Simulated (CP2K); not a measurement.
# CH5AlGeS2 (SMILES [SH][GeH2][Al]1[CH2][S]1): GFN0-xTB

What is the energy difference between two shapes of CH5AlGeS2 at GFN0-xTB? 

The results are computed with CP2K 2026.2.

1 further run of the same task is left out (it didn't finish).

### Step 1. The molecule

CH5AlGeS2 has 10 atoms, charge 0, and is taken as a singlet. SMILES: `[SH][GeH2][Al]1[CH2][S]1`. Geometry: a rough force-field guess. This is one conformer, not always the lowest.

Bond lengths: S1–Ge2 2.159 Å, Ge2–Al3 2.430 Å, Al3–C4 1.953 Å, Al3–S5 2.321 Å, C4–S5 1.805 Å, S1–H6 1.452 Å, Ge2–H7 1.554 Å, Ge2–H8 1.543 Å, C4–H9 1.177 Å, C4–H10 1.074 Å. Some angles: S1–Ge2–Al3 109.1°, Ge2–Al3–C4 144.7°, Ge2–Al3–S5 150.2°, C4–Al3–S5 49.0°, Al3–C4–S5 76.2°, Al3–S5–C4 54.8°, S1–Ge2–H7 110.0°, S1–Ge2–H8 110.9°, Al3–Ge2–H7 109.0°, Al3–Ge2–H8 108.3°.

### Step 2. A single-point energy at GFN0-xTB

Contents of molecule.pdb:

```
HETATM    1 S    MOL A   1      -2.442  -1.463  -0.368  1.00  0.00           S
HETATM    2 Ge   MOL A   1      -0.404  -1.859   0.226  1.00  0.00          GE
HETATM    3 Al   MOL A   1       0.964   0.084  -0.281  1.00  0.00          AL
HETATM    4 C    MOL A   1       1.122   2.020  -0.076  1.00  0.00           C
HETATM    5 S    MOL A   1       1.667   1.720  -1.770  1.00  0.00           S
HETATM    6 H    MOL A   1      -2.554  -0.280   0.466  1.00  0.00           H
HETATM    7 H    MOL A   1       0.148  -3.085  -0.553  1.00  0.00           H
HETATM    8 H    MOL A   1      -0.316  -2.132   1.742  1.00  0.00           H
HETATM    9 H    MOL A   1       0.066   2.535  -0.014  1.00  0.00           H
HETATM   10 H    MOL A   1       1.832   2.408   0.630  1.00  0.00           H
END
```

Contents of calc.inp:

```
&FORCE_EVAL
  METHOD Quickstep
  &DFT
    &QS
      METHOD XTB
      EPS_DEFAULT 1.0E-10
      &XTB
        GFN_TYPE 0
        CHECK_ATOMIC_CHARGES F
      &END XTB
    &END QS
    &POISSON
      PERIODIC NONE
      POISSON_SOLVER ANALYTIC
    &END POISSON
    &SCF
      SCF_GUESS ATOMIC
      EPS_SCF 1.0E-07
      MAX_SCF 150
      ADDED_MOS 2
      &DIAGONALIZATION
        ALGORITHM STANDARD
      &END DIAGONALIZATION
      &MIXING
        METHOD DIRECT_P_MIXING
        ALPHA 0.4
      &END MIXING
    &END SCF
    &PRINT
      &MOMENTS
        PERIODIC F
        REFERENCE COM
        MAX_MOMENT 1
      &END MOMENTS
      &MO ON
        ENERGIES T
        OCCUPATION_NUMBERS T
        NDIGITS 6
        &EACH
          QS_SCF 0
        &END EACH
        ADD_LAST NUMERIC
      &END MO
      &HIRSHFELD OFF
      &END HIRSHFELD
    &END PRINT
  &END DFT
  &SUBSYS
    &CELL
      ABC 14.4 15.6 13.5
      PERIODIC NONE
    &END CELL
    &TOPOLOGY
      COORD_FILE_NAME molecule.pdb
      COORD_FILE_FORMAT PDB
      CONN_FILE_FORMAT OFF
      &CENTER_COORDINATES
      &END CENTER_COORDINATES
    &END TOPOLOGY
  &END SUBSYS
&END FORCE_EVAL
&GLOBAL
  PROJECT calc
  RUN_TYPE ENERGY
  PRINT_LEVEL MEDIUM
&END GLOBAL
```

On the command line:

```sh
$ OMP_NUM_THREADS=1 cp2k.psmp -i calc.inp > calc.out 2>&1
```

The log of the run:

```text
CP2K| version string:                                       CP2K version 2026.2
[...]
 GLOBAL| Method name                                                        CP2K
[...]
 GLOBAL| Run type                                                         ENERGY
[...]
                             - Atoms:                                         10
[...]
                             - Spherical basis functions:                     50
[...]
 Number of electrons:                                                         28
[...]
 TB_DIPOLE| Moment [Debye]         -3.62072782      -8.02716726       5.28894334
 TB_DIPOLE| Derivative [a.u.]       0.00000000       0.00000000       0.00000000
[...]
 ENERGY| Total FORCE_EVAL ( QS ) energy [hartree]            -14.770817471966209
[...]
```

It took 0.91 s on 1 thread of Intel Xeon 6975P-C (Granite Rapids), shared host; peak memory 0.19 GiB.

### Step 3. The distorted shape at the same level

molecule.pdb, as its differences from that of step 2:

```diff
@@ -3,3 +3,3 @@
 HETATM    3 Al   MOL A   1       0.964   0.084  -0.281  1.00  0.00          AL
-HETATM    4 C    MOL A   1       1.122   2.020  -0.076  1.00  0.00           C
+HETATM    4 C    MOL A   1       0.795   2.199   0.941  1.00  0.00           C
 HETATM    5 S    MOL A   1       1.667   1.720  -1.770  1.00  0.00           S
```

Contents of job.inp:

```
&GLOBAL
    PROJECT_NAME job
    RUN_TYPE ENERGY
    PRINT_LEVEL MEDIUM
&END GLOBAL
&FORCE_EVAL
    METHOD QUICKSTEP
    &DFT
        CHARGE 0
        MULTIPLICITY 1
        # Quickstep
        &QS
            METHOD XTB
            EPS_DEFAULT 1.0E-10
            &XTB
                GFN_TYPE 0
                CHECK_ATOMIC_CHARGES F
            &END XTB
        &END QS
        # cluster boundary conditions
        &POISSON
            PERIODIC NONE
            POISSON_SOLVER ANALYTIC
        &END POISSON
        &SCF
            SCF_GUESS ATOMIC
            EPS_SCF 1.0E-07
            MAX_SCF 150
            ADDED_MOS 2
            &DIAGONALIZATION
                ALGORITHM STANDARD
            &END DIAGONALIZATION
            &MIXING
                METHOD DIRECT_P_MIXING
                ALPHA 0.4
            &END MIXING
        &END SCF
        # extra output
        &PRINT
            &MOMENTS
                PERIODIC F
                REFERENCE COM
                MAX_MOMENT 1
            &END MOMENTS
            &MO ON
                ENERGIES T
                OCCUPATION_NUMBERS T
                NDIGITS 6
                &EACH
                    QS_SCF 0
                &END EACH
                ADD_LAST NUMERIC
            &END MO
            &HIRSHFELD OFF
            &END HIRSHFELD
        &END PRINT
    &END DFT
    &SUBSYS
        # box in angstrom
        &CELL
            ABC [angstrom] 14.4 15.6 13.5
            PERIODIC NONE
        &END CELL
        &TOPOLOGY
            COORD_FILE_NAME molecule.pdb
            COORD_FILE_FORMAT PDB
            CONN_FILE_FORMAT OFF
            &CENTER_COORDINATES
            &END CENTER_COORDINATES
        &END TOPOLOGY
    &END SUBSYS
&END FORCE_EVAL
```

On the command line:

```sh
$ OMP_NUM_THREADS=1 cp2k.psmp -i job.inp > job.out 2>&1
```

The log of the run:

```text
CP2K| version string:                                       CP2K version 2026.2
[...]
 GLOBAL| Method name                                                        CP2K
[...]
 GLOBAL| Run type                                                         ENERGY
[...]
                             - Atoms:                                         10
[...]
                             - Spherical basis functions:                     50
[...]
 Number of electrons:                                                         28
[...]
 TB_DIPOLE| Moment [Debye]         -4.54063399      -8.18271032       6.60347487
 TB_DIPOLE| Derivative [a.u.]       0.00000000       0.00000000       0.00000000
[...]
 ENERGY| Total FORCE_EVAL ( QS ) energy [hartree]            -14.726054921426794
[...]
```

Run time: 0.99 s. Hardware: 1 thread of Intel Xeon 6975P-C (Granite Rapids), shared host; peak memory 0.19 GiB.

### Step 4. Results

Level: GFN0-xTB.

```
                                                  quantity         value
                                 first shape: total energy  -14.77082 Eh
    first shape: dipole moment (from atomic charges alone)       10.27 D
                                  first shape: HOMO energy     -10.44 eV
                                  first shape: LUMO energy      -7.61 eV
                                first shape: HOMO–LUMO gap       2.82 eV
                            first shape: dispersion energy  -8.85 kJ/mol
                             distorted shape: total energy  -14.72605 Eh
distorted shape: dipole moment (from atomic charges alone)       11.45 D
                              distorted shape: HOMO energy     -10.96 eV
                              distorted shape: LUMO energy     -10.20 eV
                            distorted shape: HOMO–LUMO gap       0.76 eV
                        distorted shape: dispersion energy  -8.84 kJ/mol
                    energy change with the atoms displaced      1.218 eV
```

**Reading.** With the atoms displaced the energy rises by 1.22 eV (28 kcal/mol). The first shape isn't relaxed at this level, so the change isn't measured from a minimum. The dipole (first shape) comes from point charges on the atoms alone, without atomic dipoles, so it is partial. The dipole (distorted shape) comes from point charges on the atoms alone, without atomic dipoles, so it is partial.
